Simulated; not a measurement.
The same calculation of CH5BN2, SMILES B1NCN1 as a Python script and as an input file (unnamed code through its Python package).

The script, `md_ch5bn2.py`:
```python
"""A short Born-Oppenheimer trajectory of CH5BN2."""

from dataclasses import dataclass

import dft
import numpy as np


@dataclass(frozen=True)
class Options:
    basis_set: str = "6-31G"
    xc: str = "pbe0"
    n_steps: int = 40
    temperature_k: int = 500


opts = Options()

geometry = (
    dft.Crystal.molecule()
    .atom("B", [-0.5816, 0.7736, -0.6364])
    .atom("N", [0.8149, 0.2614, -0.6633])
    .atom("C", [0.3393, -0.8132, 0.1528])
    .atom("N", [-0.9217, -0.3865, 0.2395])
    .atom("H", [-1.1769, 1.7814, -1.057])
    .atom("H", [1.3953, 0.9379, -0.0895])
    .atom("H", [0.4869, -1.7847, -0.3629])
    .atom("H", [0.9143, -0.8142, 1.1573])
    .atom("H", [-1.1821, -0.0021, 1.2424])
)

job = (
    geometry.calculation()
    .basis(gaussian=opts.basis_set)
    .functional(opts.xc)
    .accuracy("medium")
    .md("nve", timestep=0.5, steps=opts.n_steps, temperature=opts.temperature_k, initial_velocities="maxwell_boltzmann", seed=48)
)
frames = []
job.session().plan().execute(on_event=lambda e: frames.append(e["data"]) if e["event"] == "md_step" else None)
print("t (fs)   E_pot (eV)      E_kin (eV)   T (K)   d(0-1) (A)")
for f in frames[::2]:
    xyz = np.array(f["positions_ang"])
    print(f"{f['time_fs']:6.2f} {f['lagrangian_ev']:14.5f} {f['e_kin_ev']:10.5f} {f['temperature_k']:8.1f} {np.linalg.norm(xyz[0] - xyz[1]):9.4f}")
kept = np.array([f["conserved_ev"] for f in frames])
print(f"conserved energy moves by at most {1000 * np.ptp(kept):.3f} meV")
```

`python md_ch5bn2.py` gives:
```text
t (fs)   E_pot (eV)      E_kin (eV)   T (K)   d(0-1) (A)
  0.00    -4765.85595    0.45241    500.0    1.4877
  1.00    -4766.03394    0.62869    694.8    1.4733
  2.00    -4766.26851    0.86133    951.9    1.4594
  3.00    -4766.45755    1.05046   1161.0    1.4455
  4.00    -4766.59974    1.19224   1317.7    1.4314
  5.00    -4766.69479    1.28814   1423.6    1.4173
  6.00    -4766.81471    1.40932   1557.6    1.4043
  7.00    -4766.97917    1.56835   1733.3    1.3942
  8.00    -4766.92763    1.51839   1678.1    1.3886
  9.00    -4766.71297    1.30844   1446.1    1.3885
 10.00    -4766.59196    1.18906   1314.1    1.3941
 11.00    -4766.66758    1.26348   1396.4    1.4045
 12.00    -4766.86316    1.45641   1609.6    1.4181
 13.00    -4767.00447    1.59441   1762.1    1.4329
 14.00    -4766.91679    1.50824   1666.9    1.4474
 15.00    -4766.73277    1.33169   1471.8    1.4605
 16.00    -4766.81053    1.40451   1552.3    1.4716
 17.00    -4766.94178    1.53160   1692.7    1.4806
 18.00    -4766.89078    1.48372   1639.8    1.4875
 19.00    -4766.80172    1.39741   1544.4    1.4925
 20.00    -4766.83543    1.43162   1582.2    1.4958
conserved energy moves by at most 10.006 meV
```

`input.yaml`:
```yaml
crystal:
  periodic: [false, false, false]
  atoms:
    - { symbol: B, position_ang: [-0.5816, 0.7736, -0.6364] }
    - { symbol: "N", position_ang: [0.8149, 0.2614, -0.6633] }
    - { symbol: C, position_ang: [0.3393, -0.8132, 0.1528] }
    - { symbol: "N", position_ang: [-0.9217, -0.3865, 0.2395] }
    - { symbol: H, position_ang: [-1.1769, 1.7814, -1.057] }
    - { symbol: H, position_ang: [1.3953, 0.9379, -0.0895] }
    - { symbol: H, position_ang: [0.4869, -1.7847, -0.3629] }
    - { symbol: H, position_ang: [0.9143, -0.8142, 1.1573] }
    - { symbol: H, position_ang: [-1.1821, -0.0021, 1.2424] }
accuracy: medium
basis:
  gaussian:
    orbitals: "6-31G"
hamiltonian:
  xc: pbe0
md:
  timestep: 0.5
  n_steps: 40
  ensemble: nve
  temperature: 500.0
  initial_velocities: maxwell_boltzmann
  seed: 48
```

Notes:
- The settings weren't tested for convergence.
- The trajectory is only some femtoseconds long, so its temperature is not equilibrated; where the script doesn't relax first, it starts from a rough generated geometry.
- The temperature counts the internal degrees of freedom alone.
- Timing: 60 s on 1 thread of Arm Neoverse V2, with other jobs on the host, peak memory 0.18 GiB.

(Lines on the test bed's own set-up are left out of the output.)
